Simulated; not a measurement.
# Sc4AlAs: one candidate of a structure search, part 3 of 3

The task: take a trial cell of Sc4AlAs to zero force and stress.

DFT PBE, scalar-relativistic, plane waves, PAW. Earlier steps stand in the parts before.

## (4) Another rough relaxation

The end of the coarse run is made exact in the group found at a tolerance of 0.06 Å and reduced to its primitive cell.

File input.yaml:

```yaml
crystal:
  lattice:
    - [7.857443928, 0.0, 0.0]
    - [0.0, 7.857443928, 0.0]
    - [0.0, 0.0, 2.9293542263]
  atoms:
    - { symbol: Sc, position: [0.8200518684, 0.5, 0.0] }
    - { symbol: Sc, position: [0.1799481316, 0.5, 0.0] }
    - { symbol: Sc, position: [0.5, 0.8200518684, 0.0] }
    - { symbol: Sc, position: [0.5, 0.1799481316, 0.0] }
    - { symbol: Al, position: [0.0, 0.0, 0.0] }
    - { symbol: As, position: [0.5, 0.5, 0.0] }
basis:
  ecutwfc: 420
kpoints:
  mp_grid: { grid: [2, 2, 6] }
hamiltonian:
  xc: pbe
scf:
  occupations: { method: gaussian, width: 0.1 }
  lower_state_search: "off"
output:
  forces: true
  stress: true
  eigenvalues: true
relax:
  adjacent_minimum: "off"
  f_tol: 0.04
  max_steps: 70
  cell: { stress_tol: 0.4 }
```

Command:

```sh
dft run input.yaml --threads 1 --pin off --max-ram 2560MiB --backend cpu --events-out ev --progress --plain --runs-dir out
```

The log of the run, shortened:

```text
[...]
relax step   4: F+E_penalty+E_count = -13932.87167188 eV  Δ(F+E_penalty+E_count) = -2.124e-4 eV  max|allowed force component| = 3.450e-2 eV/Å  Δτ_max = 0.0000 Å  P = -0.076 GPa  Ω = 182.031 Å³  stress off target by 1.13e-1 GPa  SCF on the basis re-selected at this cell (its energy is not [...]
SCF converged after 6 iterations
Free energy (F): -13932.871672 eV
[...]
E sigma→0 (E₀):  -13932.849662 eV
[...]
  atoms:
    - { symbol: Sc, position: [0.8193657892346449, 0.5, -2.4359365088614003e-34] }
    - { symbol: Sc, position: [0.18063421076535519, 0.5, -2.4256637138846527e-34] }
    - { symbol: Sc, position: [0.5, 0.8193657892346449, -2.6837676876754473e-35] }
    - { symbol: Sc, position: [0.5, 0.18063421076535519, -3.1203614741872426e-35] }
    - { symbol: Al, position: [7.359150939637936e-20, 1.8397877349095427e-20, 7.128035614491111e-34] }
    - { symbol: As, position: [0.5, 0.5, -1.6860224755587876e-34] }
```

Wall time 39 s (1 thread of AMD EPYC (Zen 3), shared host); peak memory 0.48 GiB.

## (5) Spin check on a coarse mesh

File input.yaml:

```yaml
crystal:
  lattice:
    - [7.9049013992, 0.0, 0.0]
    - [0.0, 7.9049013992, 0.0]
    - [0.0, 0.0, 2.9130872799]
  atoms:
    - { symbol: Sc, position: [0.8193657892, 0.5, 0.0], spin: 1.0 }
    - { symbol: Sc, position: [0.1806342108, 0.5, 0.0], spin: 1.0 }
    - { symbol: Sc, position: [0.5, 0.8193657892, 0.0], spin: 1.0 }
    - { symbol: Sc, position: [0.5, 0.1806342108, 0.0], spin: 1.0 }
    - { symbol: Al, position: [0.0, 0.0, 0.0] }
    - { symbol: As, position: [0.5, 0.5, 0.0] }
basis:
  ecutwfc: 420
kpoints:
  mp_grid: { grid: [2, 2, 6] }
hamiltonian:
  xc: pbe
scf:
  occupations: { method: gaussian, width: 0.1 }
  lower_state_search: "off"
output:
  forces: true
  stress: true
  eigenvalues: true
  populations: true
magnetization:
  spin_polarized: true
```

Command:

```sh
dft run input.yaml --threads 1 --pin off --max-ram 2560MiB --backend cpu --events-out ev --progress --plain --runs-dir out
```

The log of the run, shortened:

```text
[...]
SCF converged after 22 iterations
Magnetization: 0.6027 μB (31.3013 up, 30.6987 down)
Absolute magnetization: 0.6368 μB (∫|ρ↑−ρ↓|, with the PAW one-centre terms)
Spin contamination: 0.0078 ħ² per cell (⟨S²⟩ above its minimum at these occupations)
[...]
       -0.000000      -0.000000       0.028002
  P = ⅓ Tr σ = -0.0307 GPa (-0.307 kbar)
--- Band table (eV; the first three rows and the last of 24) ---
[...]
--- Löwdin populations: 6 sites ---
  site symbol       q [e]    m [muB]
     0     Sc     10.6587     0.1454
     1     Sc     10.6587     0.1454
     2     Sc     10.6587     0.1454
     3     Sc     10.6587     0.1454
     4     Al      3.4660    -0.0060
     5     As     15.3895    -0.0153
  spilling = 0.008220 (of n_electrons = 62.000000)
```

Run time: 52 s. Hardware: 1 thread of AMD EPYC (Zen 3), shared host; peak memory 0.53 GiB.

Per atom:

```tsv
atom	moment in the atom's sphere (μB)	Löwdin electrons
Sc1	0.07	10.66
Sc2	0.07	10.66
Sc3	0.07	10.66
Sc4	0.07	10.66
Al5	0.00	3.47
As6	0.00	15.39
```

The Löwdin counts miss 0.51 of the 62 electrons, which the atomic orbitals do not span, so they are no charges.

The same cell is solved with trial moments on Sc. The largest site moment that stays is 0.07 μB and the cell's total 0.60 μB. The workflow keeps spin only above 0.25 μB on a site, so the next run goes without spin, although a moment survived, so a magnetic state may lie a little lower.

## (6) Full relaxation

The end of the coarse run is made exact in the group found at a tolerance of 0.06 Å and reduced to its primitive cell.

File input.yaml:

```yaml
crystal:
  lattice:
    - [7.9049013992, 0.0, 0.0]
    - [0.0, 7.9049013992, 0.0]
    - [0.0, 0.0, 2.9130872799]
  atoms:
    - { symbol: Sc, position: [0.8193657892, 0.5, 0.0] }
    - { symbol: Sc, position: [0.1806342108, 0.5, 0.0] }
    - { symbol: Sc, position: [0.5, 0.8193657892, 0.0] }
    - { symbol: Sc, position: [0.5, 0.1806342108, 0.0] }
    - { symbol: Al, position: [0.0, 0.0, 0.0] }
    - { symbol: As, position: [0.5, 0.5, 0.0] }
basis:
  ecutwfc: 420
kpoints:
  mp_grid: { grid: [6, 6, 12] }
hamiltonian:
  xc: pbe
scf:
  occupations: { method: gaussian, width: 0.1 }
output:
  forces: true
  stress: true
  eigenvalues: true
relax:
  adjacent_minimum: "off"
  f_tol: 0.01
  max_steps: 80
  cell: { stress_tol: 0.05 }
```

Command:

```sh
dft run input.yaml --threads 1 --pin off --max-ram 2560MiB --backend cpu --events-out ev --progress --plain --runs-dir out
```

The log of the run:

```text
Warning: RAYON_NUM_THREADS=1 ignored (pool sized by the plan → 1); use --threads N
[... 10 set-up lines as earlier in the session ...]
Crystal: 6 atoms, lattice volume = 182.031 Å³
Basis set: ecut = 420 eV, 3537 PW (Γ), exchange–correlation on 108×108×40 points (8 copies of the dense FFT grid, shifted against one another)
Bands: 38, of which v1, the nominal top of the filled ones, is band 31 counted from 1 (30 counted from 0)
[... 1 set-up line as earlier in the session ...]
Space group: P4/mmm (ITA 123), of the structure as read, at distance tolerance 5.7e-5 Å
k-points: 70 of 432
[... 10 set-up lines as earlier in the session ...]
SCF iter   1: F=—  HF=-13932.906241 eV  |F-HF|=—  |Δ(HF+E_count)|=         —  Δρ=4.80e-3  dr2=1.38e-1  ethr=1.77e-3  ⟨swp⟩=7.5  Hψ=11340  notcnv=0
preconditioner: auto → Kerker (q_TF=auto, 2.280 Å⁻¹)  [metal: Δε(μ)=0.002 eV  Ē_g=3.594 eV  σ=0.100 eV  W_gap=0.01  n_scr=26 (ndim 8)  ℏωp=12.3 eV  f_vac=0.000  D(μ)=8.61/eV (n_scr^D=86)]
SCF iter   2: F=—  HF=-13932.897600 eV  |F-HF|=—  |Δ(HF+E_count)|=   8.64e-3  Δρ=2.76e-3  dr2=4.95e-2  ethr=2.23e-4  ⟨swp⟩=1.2  Hψ=3248  notcnv=0  defer=1
SCF iter   3: F=—  HF=-13932.894016 eV  |F-HF|=—  |Δ(HF+E_count)|=   3.58e-3  Δρ=5.03e-4  dr2=1.33e-3  ethr=7.98e-5  ⟨swp⟩=2.0  Hψ=3021  notcnv=0  defer=2
SCF iter   4: F=—  HF=-13932.894009 eV  |F-HF|=—  |Δ(HF+E_count)|=   7.31e-6  Δρ=1.89e-4  dr2=1.32e-4  ethr=2.14e-6  ⟨swp⟩=2.0  Hψ=4500  notcnv=0  defer=2
SCF iter   5: F=—  HF=-13932.894014 eV  |F-HF|=—  |Δ(HF+E_count)|=   4.80e-6  Δρ=8.00e-5  dr2=3.12e-5  ethr=2.13e-7  ⟨swp⟩=2.0  Hψ=4279  notcnv=0  defer=2
SCF iter   6: F=—  HF=-13932.893925 eV  |F-HF|=—  |Δ(HF+E_count)|=   8.89e-5  Δρ=3.44e-5  dr2=4.09e-6  ethr=5.04e-8  ⟨swp⟩=2.0  Hψ=4545  notcnv=0  defer=3
SCF iter   7: F=—  HF=-13932.893925 eV  |F-HF|=—  |Δ(HF+E_count)|=   7.86e-8  Δρ=1.09e-5  dr2=3.81e-7  ethr=6.60e-9  ⟨swp⟩=2.0  Hψ=4497  notcnv=0  defer=3
SCF iter   8: F=-13932.893925 eV  HF=-13932.893925 eV  |F-HF|=1.38e-8  |Δ(HF+E_count)|=   2.90e-8  Δρ=3.25e-6  dr2=4.21e-8  ethr=1.61e-10  ⟨swp⟩=9.9  Hψ=10612  notcnv=0
SCF 1 converged in 8 iterations: F = -13932.893925 eV  dr2 = 4.21e-8
relax step   1: F+E_penalty+E_count = -13932.89392470 eV  Δ(F+E_penalty+E_count) = +0.000e0 eV  max|allowed force component| = 3.770e-2 eV/Å  Δτ_max = 0.0000 Å  P = -0.092 GPa  Ω = 182.031 Å³  (8 SCF iters, dr2 threshold 1.00e-7 eV, accepted)
Crystal: 6 atoms, lattice volume = 180.871 Å³
Basis set: ecut = 420 eV, 3505 PW (Γ), exchange–correlation on 108×108×40 points (8 copies of the dense FFT grid, shifted against one another)
[... 2 set-up lines as earlier in the session ...]
iter 1 solved again at ethr=1.61e-5 eV; its pass at ethr=3.10e-3 eV (dr2=9.97e-3 eV) is discarded
SCF iter   1: F=—  HF=-13932.896589 eV  |F-HF|=—  |Δ(HF+E_count)|=         —  Δρ=1.06e-3  dr2=9.90e-3  ethr=1.61e-5  ⟨swp⟩=1.2  Hψ=10695  notcnv=0
preconditioner: auto → Kerker (q_TF=auto, 2.282 Å⁻¹)  [metal: Δε(μ)=0.006 eV  Ē_g=3.631 eV  σ=0.100 eV  W_gap=0.03  n_scr=26 (ndim 8)  ℏωp=12.3 eV  f_vac=0.000  D(μ)=8.89/eV (n_scr^D=86)]
SCF iter   2: F=—  HF=-13932.895355 eV  |F-HF|=—  |Δ(HF+E_count)|=   1.23e-3  Δρ=5.49e-4  dr2=3.16e-3  ethr=1.60e-5  ⟨swp⟩=1.6  Hψ=2708  notcnv=0
SCF iter   3: F=—  HF=-13932.894782 eV  |F-HF|=—  |Δ(HF+E_count)|=   5.73e-4  Δρ=1.06e-4  dr2=7.11e-5  ethr=5.10e-6  ⟨swp⟩=2.0  Hψ=3222  notcnv=0
SCF iter   4: F=—  HF=-13932.894679 eV  |F-HF|=—  |Δ(HF+E_count)|=   1.03e-4  Δρ=5.18e-5  dr2=8.45e-6  ethr=1.15e-7  ⟨swp⟩=2.0  Hψ=4585  notcnv=0
SCF iter   5: F=—  HF=-13932.894677 eV  |F-HF|=—  |Δ(HF+E_count)|=   1.95e-6  Δρ=1.97e-5  dr2=1.68e-6  ethr=1.36e-8  ⟨swp⟩=2.0  Hψ=4259  notcnv=0
SCF iter   6: F=-13932.894677 eV  HF=-13932.894677 eV  |F-HF|=5.35e-9  |Δ(HF+E_count)|=   7.69e-8  Δρ=4.87e-6  dr2=6.22e-8  ethr=3.35e-10  ⟨swp⟩=4.7  Hψ=10182  notcnv=0
SCF 2 converged in 6 iterations: F = -13932.894677 eV  dr2 = 6.22e-8
relax step   2: F+E_penalty+E_count = -13932.89467694 eV  Δ(F+E_penalty+E_count) = -7.522e-4 eV  max|allowed force component| = 3.183e-2 eV/Å  Δτ_max = 0.0073 Å  P = +0.011 GPa  Ω = 180.871 Å³  energy of the carried Pulay correction = +1.516e-4 eV  (6 SCF iters, dr2 threshold 2.08e-7 eV, accepted)
Crystal: 6 atoms, lattice volume = 181.183 Å³
iter 1 solved again at ethr=2.27e-6 eV; its pass at ethr=3.10e-3 eV (dr2=1.41e-3 eV) is discarded
SCF iter   1: F=—  HF=-13932.895195 eV  |F-HF|=—  |Δ(HF+E_count)|=         —  Δρ=3.90e-4  dr2=1.38e-3  ethr=2.27e-6  ⟨swp⟩=1.2  Hψ=10435  notcnv=0
preconditioner: auto → Kerker (q_TF=auto, 2.282 Å⁻¹)  [metal: Δε(μ)=0.004 eV  Ē_g=3.650 eV  σ=0.100 eV  W_gap=0.02  n_scr=26 (ndim 8)  ℏωp=12.3 eV  f_vac=0.000  D(μ)=8.58/eV (n_scr^D=86)]
SCF iter   2: F=—  HF=-13932.895028 eV  |F-HF|=—  |Δ(HF+E_count)|=   1.67e-4  Δρ=2.11e-4  dr2=4.73e-4  ethr=2.23e-6  ⟨swp⟩=1.3  Hψ=2702  notcnv=0
SCF iter   3: F=—  HF=-13932.894944 eV  |F-HF|=—  |Δ(HF+E_count)|=   8.38e-5  Δρ=3.78e-5  dr2=9.23e-6  ethr=7.62e-7  ⟨swp⟩=2.0  Hψ=3215  notcnv=0
SCF iter   4: F=—  HF=-13932.894855 eV  |F-HF|=—  |Δ(HF+E_count)|=   8.87e-5  Δρ=2.14e-5  dr2=2.00e-6  ethr=1.49e-8  ⟨swp⟩=2.0  Hψ=4578  notcnv=0
SCF iter   5: F=—  HF=-13932.894855 eV  |F-HF|=—  |Δ(HF+E_count)|=   3.63e-7  Δρ=7.14e-6  dr2=3.91e-7  ethr=3.22e-9  ⟨swp⟩=2.0  Hψ=4227  notcnv=0
SCF iter   6: F=-13932.894855 eV  HF=-13932.894855 eV  |F-HF|=5.39e-9  |Δ(HF+E_count)|=   4.58e-8  Δρ=2.06e-6  dr2=1.57e-8  ethr=1.02e-10  ⟨swp⟩=3.5  Hψ=9289  notcnv=0
SCF 3 converged in 6 iterations: F = -13932.894855 eV  dr2 = 1.57e-8
relax step   3: F+E_penalty+E_count = -13932.89485469 eV  Δ(F+E_penalty+E_count) = -1.778e-4 eV  max|allowed force component| = 9.755e-4 eV/Å  Δτ_max = 0.0033 Å  P = +0.005 GPa  Ω = 181.183 Å³  energy of the carried Pulay correction = +1.107e-4 eV  (6 SCF iters, dr2 threshold 6.33e-8 eV, accepted)
Initial wavefunctions: pseudopotential atomic-orbital guess (no wavefunctions were taken with the density)
iter 1 solved again at ethr=1.84e-6 eV; its pass at ethr=3.10e-3 eV (dr2=1.14e-3 eV) is discarded
SCF iter   1: F=—  HF=-13932.894828 eV  |F-HF|=—  |Δ(HF+E_count)|=         —  Δρ=8.33e-6  dr2=5.23e-8  ethr=1.84e-6  ⟨swp⟩=3.5  Hψ=17023  notcnv=0
eigensolver tolerance schedule: the retry pair's looser diagonalisation over-reported the residual by 21830.13 of it (diagonalisation noise at an unbounded share of the residual, at the tolerance the schedule requests for it); recorded, not acted on — ethr = c·dr2/N_el stays at c = 1.0e-1
preconditioner: auto → Kerker (q_TF=auto, 2.282 Å⁻¹)  [metal: Δε(μ)=0.002 eV  Ē_g=3.641 eV  σ=0.100 eV  W_gap=0.01  n_scr=26 (ndim 8)  ℏωp=12.3 eV  f_vac=0.000  D(μ)=8.67/eV (n_scr^D=86)]
SCF iter   2: F=—  HF=-13932.894744 eV  |F-HF|=—  |Δ(HF+E_count)|=   8.36e-5  Δρ=2.96e-6  dr2=1.83e-8  ethr=8.44e-11  ⟨swp⟩=3.7  Hψ=5882  notcnv=0
SCF iter   3: F=—  HF=-13932.894744 eV  |F-HF|=—  |Δ(HF+E_count)|=   1.71e-9  Δρ=1.62e-6  dr2=7.63e-9  ethr=2.95e-11  ⟨swp⟩=1.0  Hψ=2660  notcnv=0
SCF iter   4: F=—  HF=-13932.894744 eV  |F-HF|=—  |Δ(HF+E_count)|=  1.20e-10  Δρ=3.63e-7  dr2=5.61e-10  ethr=1.23e-11  ⟨swp⟩=2.1  Hψ=3188  notcnv=0
SCF iter   5: F=—  HF=-13932.894744 eV  |F-HF|=—  |Δ(HF+E_count)|=  4.73e-11  Δρ=2.12e-7  dr2=2.53e-10  ethr=1.00e-12  ⟨swp⟩=2.0  Hψ=4156  notcnv=0
SCF iter   6: F=-13932.894744 eV  HF=-13932.894744 eV  |F-HF|=2.18e-11  |Δ(HF+E_count)|=  2.55e-11  Δρ=7.29e-8  dr2=2.39e-11  ethr=1.00e-12  ⟨swp⟩=3.4  Hψ=10021  notcnv=0
SCF 4 converged in 6 iterations: F = -13932.894744 eV  dr2 = 2.39e-11
relax step   4: F+E_penalty+E_count = -13932.89474406 eV  Δ(F+E_penalty+E_count) = +1.106e-4 eV  max|allowed force component| = 9.925e-4 eV/Å  Δτ_max = 0.0000 Å  P = +0.005 GPa  Ω = 181.183 Å³  stress off target by 8.90e-3 GPa  SCF on the basis re-selected at this cell (its energy is not comparable with the rows above)  (6 SCF iters)
basis re-selected at this cell: Δ(F+E_penalty+E_count) = +1.106e-4 eV, ΔP = -0.000 GPa vs the last step (what re-selecting the basis moved, of the pressure what is left beyond the Pulay correction that the steps carried, after the strain that the cell walked since its last selection, with what the two solves' SCF thresholds leave and, on support functions, any second-order correction that the steps lacked; it is no measure of the basis error at this ecutwfc). This SCF's stress stands 8.90e-3 GPa from its target on what of the cell is left free (relax.cell.stress_tol is 5.00e-2 GPa) and its largest allowed force component is 9.93e-4 eV/Å (relax.f_tol is 1.00e-2 eV/Å): within both
SCF converged after 6 iterations
Free energy (F): -13932.894744 eV
Harris-Foulkes:  -13932.894744 eV  (|F-HF|=2.18e-11)
Internal energy: -13932.851387 eV  (E = F + TS)
E sigma→0 (E₀):  -13932.873065 eV
Entropy (-TS):   -0.043357 eV (-7.226 meV/atom)
Fermi energy:    6.284926 eV
--- Per-component energies (eV) ---
  E_band       = -1103.214358
  E_kinetic    = 1165.491908
  E_local      = -8731.550766  (includes V_loc(G=0)·N_el)
  E_nonlocal   = -320.863275
  E_hartree    = 3820.466166
  E_xc         = -531.476184
  E_vxc        = -618.425165  (∫ρ·V_xc dr)
  E_paw        = -6126.198142  (= ΣΔE_a)
  E_vpaw       = -238.799320  (= ΣTr[D̂ρ^β])
  E_aug_tail   = 0.000045  (compensation charges beyond the density's cutoff)
  E_ewald      = -3208.721139
  E_smearing   = -0.043357  (= −TS)
  E_closure    = 0.000000  (closes the sum)
  Σ components = -13932.894744   (vs F -13932.894744, Δ=0.00e0)
--- Forces (eV/Å), atoms counted from 1 ---
  atom   1  Sc     0.00099251     0.00000000     0.00000000
  atom   2  Sc    -0.00099251    -0.00000000    -0.00000000
  atom   3  Sc     0.00000000     0.00099251     0.00000000
  atom   4  Sc    -0.00000000    -0.00099251    -0.00000000
  atom   5  Al     0.00000000    -0.00000000     0.00000000
  atom   6  As    -0.00000000     0.00000000     0.00000000
  max |Σ_I F_I| component: 1.73e-18 eV/Å
--- Stress (GPa, compression-positive) ---
        0.008898      -0.000000       0.000000
       -0.000000       0.008898       0.000000
        0.000000       0.000000      -0.002114
  P = ⅓ Tr σ = 0.0052 GPa (0.052 kbar)
--- Band table (eV; the first three rows and the last of 70) ---
  k-point 0: bands = ["-43.5101", "-43.5029", "-43.4577", "-43.4577", "-29.3833", "-29.2991", "-29.2991", "-29.2241", "-29.1848", "-22.3808", "-22.2940", "-22.2260", "-22.2260", "-22.2049", "-22.1566", "-21.9800", "-21.9800", "-21.7714", "-21.7656", "-21.7352", "-21.7352", "-5.8557", "0.7059", "2.0152", "2.0152", "3.9065", "4.0339", "4.8388", "4.8388", "5.8665", "5.8813", "5.8813", "6.2864", "6.3044", "6.5282", "6.9624", "6.9624", "7.6335"]
  k-point 1: bands = ["-43.5050", "-43.4979", "-43.4527", "-43.4527", "-29.3801", "-29.3001", "-29.3001", "-29.2240", "-29.1847", "-22.3750", "-22.2890", "-22.2214", "-22.2214", "-22.2004", "-22.1524", "-21.9759", "-21.9759", "-21.8131", "-21.8068", "-21.7752", "-21.7752", "-5.7550", "0.8274", "2.1126", "2.1126", "4.0642", "4.1842", "4.9314", "4.9314", "5.9091", "6.0581", "6.0581", "6.2010", "6.4008", "6.5624", "7.0191", "7.0191", "7.6723"]
  k-point 2: bands = ["-43.4909", "-43.4839", "-43.4391", "-43.4391", "-29.3715", "-29.3028", "-29.3028", "-29.2237", "-29.1845", "-22.3592", "-22.2751", "-22.2087", "-22.2087", "-22.1879", "-22.1410", "-21.9647", "-21.9647", "-21.9260", "-21.9183", "-21.8834", "-21.8834", "-5.4586", "1.1901", "2.3927", "2.3927", "4.5023", "4.5806", "5.1907", "5.1907", "5.5162", "6.0220", "6.5508", "6.5508", "6.6896", "6.7633", "7.1856", "7.1856", "7.4752"]
  k-point 69: bands = ["-43.4293", "-43.4293", "-43.3862", "-43.3795", "-29.3360", "-29.3138", "-29.3138", "-29.2223", "-29.1834", "-22.3647", "-22.3647", "-22.3202", "-22.3075", "-22.2620", "-22.2620", "-22.1755", "-22.1329", "-22.1127", "-22.1127", "-21.9558", "-21.8759", "-3.4901", "1.1693", "3.7212", "3.7212", "4.8663", "4.9594", "5.2110", "5.2110", "6.2167", "6.4008", "6.4008", "6.8082", "6.8639", "7.4115", "7.4115", "7.7445", "7.8478"]
--- Relaxed structure (3 steps of the walk, 3 accepted, 1 SCFs on fresh bases) ---
  F+E_penalty+E_count = -13932.89474406 eV   max|allowed force component| = 9.925e-4 eV/Å   (the final SCF, on the basis selected at the relaxed cell)
  cell:  # Å, volume = 181.1834 Å³
    - [7.899105490266452, -2.182620225853267e-34, 1.2088358173956557e-33]
    - [3.189983407016314e-34, 7.899105490266452, 0.0]
    - [3.959787102326367e-34, 0.0, 2.90377192163953]
  atoms:
    - { symbol: Sc, position: [0.8198643386728868, 0.5, -1.198298467844634e-34] }
    - { symbol: Sc, position: [0.18013566132711328, 0.5, 2.107352477933668e-34] }
    - { symbol: Sc, position: [0.5, 0.8198643386728868, -8.677333732668044e-35] }
    - { symbol: Sc, position: [0.5, 0.18013566132711328, 1.611504836066923e-34] }
    - { symbol: Al, position: [9.143712385796096e-21, 1.8287424771593016e-20, -2.5205588461559557e-34] }
    - { symbol: As, position: [0.5, 0.5, 8.677333732668046e-35] }
```

Wall time 3.8 min (1 thread of AMD EPYC (Zen 3), shared host); peak memory 0.69 GiB.

The steps of the relaxation:

| step | E - E(step 1) (eV/cell) | largest force component (eV/Å) | pressure (GPa) | volume (Å³) |
| --- | --- | --- | --- | --- |
| 1 | 0.0000 | 0.0377 | -0.09 | 182.03 |
| 2 | -0.0008 | 0.0318 | 0.01 | 180.87 |
| 3 | -0.0009 | 0.0010 | 0.01 | 181.18 |
| 4 | -0.0008 | 0.0010 | 0.01 | 181.18 |

Step 1 is the start. Step 4 repeats the geometry before it on a plane-wave basis chosen anew for that cell, so its energy need not be comparable with the rows above.

|  | before | after | change |
| --- | --- | --- | --- |
| a (Å) | 7.905 | 7.899 | -0.1 % |
| b (Å) | 7.905 | 7.899 | -0.1 % |
| c (Å) | 2.913 | 2.904 | -0.3 % |
| volume (Å³/atom) | 30.34 | 30.20 | -0.5 % |
| shortest distance (Å) | 2.525 | 2.527 | +0.1 % |
| space group (0.01 Å) | P4/mmm | P4/mmm | same |

The run keeps the 16 symmetry operations of the start, so it could not have lowered the symmetry.

## (7) Summary of results

What follows sums up all 3 parts. Changes of volume or cell count from the first structure of part 1.

| quantity | value |
| --- | --- |
| symmetry at the end (tolerance 0.05 Å) | space group P4/mmm (No. 123) |
| conventional cell | a = 7.899 Å, b = 7.899 Å, c = 2.904 Å, α = 90.00°, β = 90.00°, γ = 90.00° |
| volume | 30.20 Å³/atom |
| energy over the elements | +0.67 eV/atom |
| gap on the mesh | none (metal) |

What this shows: The space group P4/mmm (No. 123) is kept, and the volume per atom grows by 38.1 % from the first guess. The formation energy is positive, so the separate elements lie lower. No finished test with a distortion of lower symmetry is shown, so the end may be a saddle point. Where forces pass 15 eV/Å atoms stand far too close, the PAW spheres overlap strongly and those numbers are rough. Other magnetic orders were not searched.
